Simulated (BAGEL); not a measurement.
# RI-MP2/def2-SVP (density fitting with qzvpp-jkfit) run of GaBNH4F (SMILES B[NH][GaH][F])

What is the energy change on altering one bond length of GaBNH4F at RI-MP2/def2-SVP (density fitting with qzvpp-jkfit)? 

The results are computed with BAGEL 1.2.2.

5 further runs of the same task are left out: 5 that didn't finish.

### Step 1. The system as given

GaBNH4F has 8 atoms, charge 0, and is taken as a singlet. As SMILES, `B[NH][GaH][F]`. Geometry: a GFN2-xTB relaxation, a rough one for these elements and not checked as a minimum. This is one conformer, not always the lowest.

Bond lengths: B1–N2 1.399 Å, N2–Ga3 1.864 Å, Ga3–F4 1.745 Å, B1–H5 1.173 Å, B1–H6 1.172 Å, N2–H7 1.018 Å, Ga3–H8 1.530 Å. Angles: B1–N2–Ga3 130.3°, N2–Ga3–F4 112.9°, B1–N2–H7 117.1°, Ga3–N2–H7 112.6°, N2–B1–H5 118.3°, N2–B1–H6 119.7°, N2–Ga3–H8 129.7°, F4–Ga3–H8 117.5°, H5–B1–H6 122.0°.

### Step 2. The energy at RI-MP2/def2-SVP (density fitting with qzvpp-jkfit)

Input file input.json:

```json
{ "bagel" : [

{
  "title" : "molecule",
  "basis" : "svp",
  "df_basis" : "qzvpp-jkfit",
  "angstrom" : true,
  "geometry" : [
    { "atom" : "B", "xyz" : [    0.506800,    1.389180,   -0.343780 ] },
    { "atom" : "N", "xyz" : [    0.140200,    0.289630,    0.439490 ] },
    { "atom" : "Ga", "xyz" : [   -0.528370,   -1.377150,   -0.059390 ] },
    { "atom" : "F", "xyz" : [   -0.833780,   -2.420840,    1.304860 ] },
    { "atom" : "H", "xyz" : [    0.397610,    1.303040,   -1.508520 ] },
    { "atom" : "H", "xyz" : [    0.909720,    2.361340,    0.171870 ] },
    { "atom" : "H", "xyz" : [    0.241200,    0.384070,    1.448530 ] },
    { "atom" : "H", "xyz" : [   -0.833390,   -1.929270,   -1.453050 ] }
  ]
},
{ "title" : "hf" },
{ "title" : "mp2", "ncore" : 12 }

]}
```

Launch:

```console
$ BAGEL_NUM_THREADS=1 BAGEL input.json > input.out
```

Output:

```text
* using 1 threads per process

  ===============================================================
  ===============================================================

  *** Geometry ***

  { "atom" : "B", "xyz" : [      0.957713,      2.625170,     -0.649650 ] },
  { "atom" : "N", "xyz" : [      0.264940,      0.547321,      0.830516 ] },
  { "atom" : "Ga", "xyz" : [     -0.998475,     -2.602436,     -0.112231 ] },
  { "atom" : "F", "xyz" : [     -1.575616,     -4.574725,      2.465828 ] },
  { "atom" : "H", "xyz" : [      0.751374,      2.462389,     -2.850690 ] },
  { "atom" : "H", "xyz" : [      1.719122,      4.462286,      0.324787 ] },
  { "atom" : "H", "xyz" : [      0.455802,      0.725787,      2.737325 ] },
  { "atom" : "H", "xyz" : [     -1.574879,     -3.645792,     -2.745867 ] },

  Number of auxiliary basis functions:      567

  Since a DF basis is specified, we compute 2- and 3-index integrals:
    o Being stored without compression. Storage requirement is 0.040 GB

  Number of basis functions:       94
  Number of electrons      :       56

    * METHOD: MOLECULE                             0.92

  *** RHF ***

  === Nuclear Repulsion ===
   251.2434608079

      * DIIS with orbital gradients will be used.

  === RHF iteration (svp) ===
      0      -2103.57649761          0.02016567           0.30
      1      -2103.74309387          0.01391272           0.28
      2      -2103.84986982          0.00131540           0.24
      3      -2103.85136776          0.00041152           0.22
      4      -2103.85146858          0.00011142           0.24
      5      -2103.85147739          0.00002932           0.24
      6      -2103.85147832          0.00000967           0.29
      7      -2103.85147848          0.00000218           0.28
      8      -2103.85147849          0.00000108           0.28
      9      -2103.85147849          0.00000032           0.27
     10      -2103.85147849          0.00000012           0.23
     11      -2103.85147849          0.00000004           0.26
     12      -2103.85147849          0.00000001           0.26
     13      -2103.85147849          0.00000001           0.23
    * SCF iteration converged.

    * Permanent dipole moment:
           (   -0.040966,    -0.165982,     0.310598) a.u.

    * METHOD: HF                                   4.38

  *** RHF ***

  === Nuclear Repulsion ===
   251.2434608079

      * DIIS with orbital gradients will be used.

  === RHF iteration (svp) ===
      0      -2103.85147849          0.00000000           0.24
    * SCF iteration converged.

    * Permanent dipole moment:
           (   -0.040966,    -0.165982,     0.310598) a.u.

  === DF-MP2 calculation ===

    * freezing 12 orbitals
    * 3-index integral transformation done
    * assembly done

      MP2 correlation energy:   -0.6534396938      0.14

      MP2 total energy:       -2104.5049181846

    * METHOD: MP2                                  0.64

  ===============================================================
```

Wall time 6.6 s (1 thread of Intel Xeon at 2.50GHz (Skylake/Cascade Lake), shared host).

### Step 3. The distorted shape, same level

Input file job.json:

```json
{ "bagel": [

{
  "title": "molecule",
  "basis": "svp",
  "df_basis": "qzvpp-jkfit",
  "angstrom": "true",
  "geometry": [
    { "atom": "B", "xyz": [       0.616788,       1.719070,      -0.578779 ] },
    { "atom": "N", "xyz": [       0.140200,       0.289630,       0.439490 ] },
    { "atom": "Ga", "xyz": [      -0.528370,      -1.377150,      -0.059390 ] },
    { "atom": "F", "xyz": [      -0.833780,      -2.420840,       1.304860 ] },
    { "atom": "H", "xyz": [       0.507598,       1.632930,      -1.743519 ] },
    { "atom": "H", "xyz": [       1.019708,       2.691230,      -0.063129 ] },
    { "atom": "H", "xyz": [       0.241200,       0.384070,       1.448530 ] },
    { "atom": "H", "xyz": [      -0.833390,      -1.929270,      -1.453050 ] }
  ]
},

{ "title": "hf" },

{ "title": "mp2", "ncore": 12 }

]}
```

Launch:

```console
$ BAGEL_NUM_THREADS=1 BAGEL job.json > job.out
```

Output:

```text
* using 1 threads per process

  ===============================================================
  ===============================================================

  *** Geometry ***

  { "atom" : "B", "xyz" : [      1.165560,      3.248571,     -1.093734 ] },
  { "atom" : "N", "xyz" : [      0.264940,      0.547321,      0.830516 ] },
  { "atom" : "Ga", "xyz" : [     -0.998475,     -2.602436,     -0.112231 ] },
  { "atom" : "F", "xyz" : [     -1.575616,     -4.574725,      2.465828 ] },
  { "atom" : "H", "xyz" : [      0.959221,      3.085790,     -3.294773 ] },
  { "atom" : "H", "xyz" : [      1.926969,      5.085688,     -0.119297 ] },
  { "atom" : "H", "xyz" : [      0.455802,      0.725787,      2.737325 ] },
  { "atom" : "H", "xyz" : [     -1.574879,     -3.645792,     -2.745867 ] },

  Number of auxiliary basis functions:      567

  Since a DF basis is specified, we compute 2- and 3-index integrals:
    o Being stored without compression. Storage requirement is 0.040 GB

  Number of basis functions:       94
  Number of electrons      :       56

    * METHOD: MOLECULE                             0.92

  *** RHF ***

  === Nuclear Repulsion ===
   242.7565585757

      * DIIS with orbital gradients will be used.

  === RHF iteration (svp) ===
      0      -2103.49920698          0.02015837           0.23
      1      -2103.64432802          0.01553976           0.24
      2      -2103.78057821          0.00141303           0.31
      3      -2103.78241526          0.00062131           0.23
      4      -2103.78267229          0.00012506           0.25
      5      -2103.78268936          0.00003954           0.25
      6      -2103.78269171          0.00001940           0.25
      7      -2103.78269234          0.00000725           0.23
      8      -2103.78269243          0.00000272           0.25
      9      -2103.78269244          0.00000092           0.24
     10      -2103.78269244          0.00000050           0.24
     11      -2103.78269244          0.00000018           0.22
     12      -2103.78269244          0.00000009           0.22
     13      -2103.78269244          0.00000003           0.24
     14      -2103.78269244          0.00000001           0.23
     15      -2103.78269244          0.00000001           0.23
    * SCF iteration converged.

    * Permanent dipole moment:
           (   -0.286584,    -0.875103,     0.679959) a.u.

    * METHOD: HF                                   4.62

  *** RHF ***

  === Nuclear Repulsion ===
   242.7565585757

      * DIIS with orbital gradients will be used.

  === RHF iteration (svp) ===
      0      -2103.78269244          0.00000000           0.22
    * SCF iteration converged.

    * Permanent dipole moment:
           (   -0.286584,    -0.875103,     0.679959) a.u.

  === DF-MP2 calculation ===

    * freezing 12 orbitals
    * 3-index integral transformation done
    * assembly done

      MP2 correlation energy:   -0.6571256818      0.15

      MP2 total energy:       -2104.4398181246

    * METHOD: MP2                                  0.63

  ===============================================================
```

It took 6.9 s on 1 thread of Intel Xeon at 2.50GHz (Skylake/Cascade Lake), shared host.

### Step 4. Summary of results

At RI-MP2/def2-SVP (density fitting with qzvpp-jkfit), 12 core orbitals frozen:

| quantity | value |
| --- | --- |
| first shape: total energy | -2104.50492 Eh |
| first shape: correlation energy (12 core orbitals frozen) | -653.4 mEh |
| distorted shape: total energy | -2104.43982 Eh |
| distorted shape: correlation energy (12 core orbitals frozen) | -657.1 mEh |
| energy change with the B1–N2 bond stretched from 1.399 to 1.819 Å | 1.771 eV |

**Reading.** With the B1–N2 bond stretched from 1.399 to 1.819 Å the energy rises by 1.77 eV (171 kJ/mol). The first shape isn't relaxed at this level, so the change isn't measured from a minimum.
